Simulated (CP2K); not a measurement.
# CH7AlAsN (SMILES CN[AsH][AlH2]) at GFN2-xTB

What is the energy change on altering one bond length of CH7AlAsN at GFN2-xTB? The job is set up through an ASE script.

The calculation is run with CP2K 2026.2.

4 further runs of the same task are left out: 1 that didn't finish, 3 set aside as unsound or not needed.

### Step 1. The structure to begin with

CH7AlAsN: 11 atoms, total charge 0, spin state singlet. SMILES: `CN[AsH][AlH2]`. Geometry: a rough force-field guess. This is one conformer, not always the lowest.

Bond lengths: C1–N2 1.412 Å, N2–As3 1.888 Å, As3–Al4 2.423 Å, C1–H5 1.154 Å, C1–H6 1.138 Å, C1–H7 1.114 Å, N2–H8 1.010 Å, As3–H9 1.498 Å, Al4–H10 1.661 Å, Al4–H11 1.557 Å. Some angles: C1–N2–As3 106.6°, N2–As3–Al4 94.7°, C1–N2–H8 108.9°, As3–N2–H8 105.7°, N2–C1–H5 109.2°, N2–C1–H6 113.5°, N2–C1–H7 114.4°, N2–As3–H9 94.3°, Al4–As3–H9 94.3°, As3–Al4–H10 117.3°.

### Step 2. Energy and forces at GFN2-xTB

Input file molecule.xyz:

```xyz
11

C     -0.476100     1.868800     0.201600
N     -0.441000     0.471100     0.400000
As     1.188100    -0.138000    -0.333900
Al     0.813100    -2.458500     0.252100
H     -1.488400     2.280300     0.572500
H     -0.469700     2.171500    -0.895600
H      0.325600     2.429700     0.733900
H     -1.167500     0.043000    -0.155600
H      0.640500    -0.283300    -1.720500
H     -0.699200    -3.082000    -0.033700
H      1.839900    -3.359700     0.999800
```

Input file job.py:

```python
import numpy as np
from ase.io import read
from ase.calculators.cp2k import CP2K

atoms = read("molecule.xyz")
atoms.set_cell([19.3, 21.8, 18.7])
atoms.center()
inp = """
&FORCE_EVAL
   METHOD Quickstep
   &DFT
      &QS
         METHOD XTB
         EPS_DEFAULT 1.0E-10
         &XTB
            GFN_TYPE TBLITE
            &TBLITE
               METHOD GFN2
            &END TBLITE
            CHECK_ATOMIC_CHARGES F
         &END XTB
      &END QS
      &POISSON
         PERIODIC NONE
         POISSON_SOLVER ANALYTIC
      &END POISSON
      &SCF
         SCF_GUESS ATOMIC
         EPS_SCF 1.0E-06
         MAX_SCF 150
         ADDED_MOS 8
         &DIAGONALIZATION
            ALGORITHM STANDARD
         &END DIAGONALIZATION
         &MIXING
            METHOD DIRECT_P_MIXING
            ALPHA 0.4
         &END MIXING
      &END SCF
      &PRINT
         &MOMENTS
            PERIODIC F
            REFERENCE COM
            MAX_MOMENT 1
         &END MOMENTS
         &MO ON
            ENERGIES T
            OCCUPATION_NUMBERS T
            NDIGITS 6
            &EACH
               QS_SCF 0
            &END EACH
            ADD_LAST NUMERIC
         &END MO
         &HIRSHFELD OFF
         &END HIRSHFELD
      &END PRINT
   &END DFT
   &SUBSYS
   &END SUBSYS
&END FORCE_EVAL
"""
cp2k = CP2K(command="cp2k.psmp -s", label="molecule", inp=inp, basis_set=None, basis_set_file=None, potential_file=None, pseudo_potential=None, xc=None, cutoff=None, max_scf=None, charge=None, uks=False,
            force_eval_method=None, print_level="LOW", poisson_solver=None, stress_tensor=False)
atoms.calc = cp2k
print("E / eV:", round(atoms.get_potential_energy(), 6))
forces = atoms.get_forces()
print(np.array2string(forces, precision=5, suppress_small=True))
print("largest force / (eV/A): %.4f" % np.linalg.norm(forces, axis=1).max())
```

Run with:

```
OMP_NUM_THREADS=1 python job.py
```

The program printed:

```text
E / eV: -327.200199
[[-1.95974  2.55506 -0.4759 ]
 [ 0.61632 -0.9276   0.36927]
 [ 0.86358 -0.17635  0.18099]
 [-0.88998 -0.02709 -0.18903]
 [ 1.23802 -0.42529 -0.20149]
 [ 0.30075 -0.10112  0.79232]
 [-0.40291 -0.61657 -0.32071]
 [-0.44433 -0.12404  0.08112]
 [ 0.02741 -0.20267 -0.38956]
 [ 0.70811  0.14292  0.18206]
 [-0.05721 -0.09725 -0.02908]]
largest force / (eV/A): 3.2551
```

molecule.out:

```text
CP2K| version string:                                       CP2K version 2026.2
 CP2K| Input file name                                              molecule.inp

[... 16 lines left out ...]
 *** WARNING in qs_kind_types.F:2330 :: Information provided in the input ***
[... 11 lines left out ...]
 *** WARNING in qs_kind_types.F:2330 :: Information provided in the input ***
[... 87 lines left out ...]
  Repulsive potential energy:                                   0.09281130371530
[... 4 lines left out ...]
  Electronic entropic energy:                                  -0.00000000000000
[... 5 lines left out ...]
 TB_DIPOLE| Dipole type                                             non-periodic
[... 3 lines left out ...]
 TB_DIPOLE| Derivative [a.u.]       0.00000000       0.00000000       0.00000000
[... 39 lines left out ...]
 -------------------------------------------------------------------------------
```

Wall time 1.6 s (1 thread of Arm Neoverse N1, shared host); peak memory 0.14 GiB.

### Step 3. The distorted shape at the same level

Input file molecule.xyz:

```xyz
11

C     -0.324892     1.931141     0.230176
N     -0.289792     0.533441     0.428576
As     1.339308    -0.075659    -0.305324
Al     0.964308    -2.396159     0.280676
H     -1.337192     2.342641     0.601076
H     -0.318492     2.233841    -0.867024
H      0.476808     2.492041     0.762476
H     -1.016292     0.105341    -0.127024
H      0.791708    -0.220959    -1.691924
H     -0.699200    -3.082000    -0.033700
H      1.991108    -3.297359     1.028376
```

Input file run.py:

```python
import numpy as np
from ase.io import read
from ase.calculators.cp2k import CP2K

atoms = read("molecule.xyz")
atoms.set_cell([19.3, 21.8, 18.7])
atoms.center()
template = """
&FORCE_EVAL
    METHOD Quickstep
    &DFT
        &QS
            METHOD XTB
            EPS_DEFAULT 1.0E-10
            &XTB
                GFN_TYPE TBLITE
                &TBLITE
                    METHOD GFN2
                &END TBLITE
                CHECK_ATOMIC_CHARGES F
            &END XTB
        &END QS
        &POISSON
            PERIODIC NONE
            POISSON_SOLVER ANALYTIC
        &END POISSON
        &SCF
            SCF_GUESS ATOMIC
            EPS_SCF 1.0E-06
            MAX_SCF 150
            ADDED_MOS 8
            &DIAGONALIZATION
                ALGORITHM STANDARD
            &END DIAGONALIZATION
            &MIXING
                METHOD DIRECT_P_MIXING
                ALPHA 0.4
            &END MIXING
        &END SCF
        &PRINT
            &MOMENTS
                PERIODIC F
                REFERENCE COM
                MAX_MOMENT 1
            &END MOMENTS
            &MO ON
                ENERGIES T
                OCCUPATION_NUMBERS T
                NDIGITS 6
                &EACH
                    QS_SCF 0
                &END EACH
                ADD_LAST NUMERIC
            &END MO
            &HIRSHFELD OFF
            &END HIRSHFELD
        &END PRINT
    &END DFT
    &SUBSYS
    &END SUBSYS
&END FORCE_EVAL
"""
calc = CP2K(command="cp2k.psmp -s", label="run", inp=template, basis_set=None, basis_set_file=None, potential_file=None, pseudo_potential=None, xc=None, cutoff=None, max_scf=None, charge=None, uks=False,
            force_eval_method=None, print_level="LOW", poisson_solver=None, stress_tensor=False)
atoms.calc = calc
e = atoms.get_potential_energy()
f = atoms.get_forces()
print(f"energy = {e:.6f} eV")
print("forces (eV/angstrom):")
for s, v in zip(atoms.get_chemical_symbols(), f):
    print(f"{s:2s} {v[0]:10.5f} {v[1]:10.5f} {v[2]:10.5f}")
```

Run with:

```
OMP_NUM_THREADS=1 python run.py
```

The program printed:

```text
energy = -327.017871 eV
forces (eV/angstrom):
C    -1.95798    2.56700   -0.47944
N     0.63065   -0.93425    0.36013
As    0.78752   -0.17819    0.16963
Al   -1.41396   -0.31194   -0.27485
H     1.24283   -0.42966   -0.20314
H     0.29932   -0.09956    0.79099
H    -0.40110   -0.61283   -0.31827
H    -0.43868   -0.13287    0.08718
H     0.03853   -0.20323   -0.37413
H     1.25505    0.43596    0.26374
H    -0.04220   -0.10041   -0.02183
```

run.out:

```text
CP2K| version string:                                       CP2K version 2026.2
 CP2K| Input file name                                                   run.inp

[... 16 lines left out ...]
 *** WARNING in qs_kind_types.F:2330 :: Information provided in the input ***
[... 11 lines left out ...]
 *** WARNING in qs_kind_types.F:2330 :: Information provided in the input ***
[... 88 lines left out ...]
  Repulsive potential energy:                                   0.09083655899756
[... 4 lines left out ...]
  Electronic entropic energy:                                  -0.00000000000000
[... 5 lines left out ...]
 TB_DIPOLE| Dipole type                                             non-periodic
[... 3 lines left out ...]
 TB_DIPOLE| Derivative [a.u.]       0.00000000       0.00000000       0.00000000
[... 39 lines left out ...]
 -------------------------------------------------------------------------------
```

It took 1.5 s on 1 thread of Arm Neoverse N1, shared host; peak memory 0.14 GiB.

### Step 4. What came out

At GFN2-xTB:

| quantity | value |
| --- | --- |
| first shape: total energy | -12.02439 Eh |
| first shape: dipole moment (from atomic charges alone) | 1.79 D |
| first shape: HOMO energy | -9.70 eV |
| first shape: LUMO energy | -6.40 eV |
| first shape: HOMO–LUMO gap | 3.30 eV |
| distorted shape: total energy | -12.01769 Eh |
| distorted shape: dipole moment (from atomic charges alone) | 2.16 D |
| distorted shape: HOMO energy | -9.76 eV |
| distorted shape: LUMO energy | -6.49 eV |
| distorted shape: HOMO–LUMO gap | 3.28 eV |
| energy change with the Al4–H10 bond stretched from 1.661 to 1.827 Å | 0.182 eV |

In words: With the Al4–H10 bond stretched from 1.661 to 1.827 Å the energy rises by 0.18 eV (17.6 kJ/mol). The first shape isn't relaxed at this level, so the change isn't measured from a minimum. The dipole (first shape) comes from point charges on the atoms alone, without atomic dipoles, so it is partial. The dipole (distorted shape) comes from point charges on the atoms alone, without atomic dipoles, so it is partial.
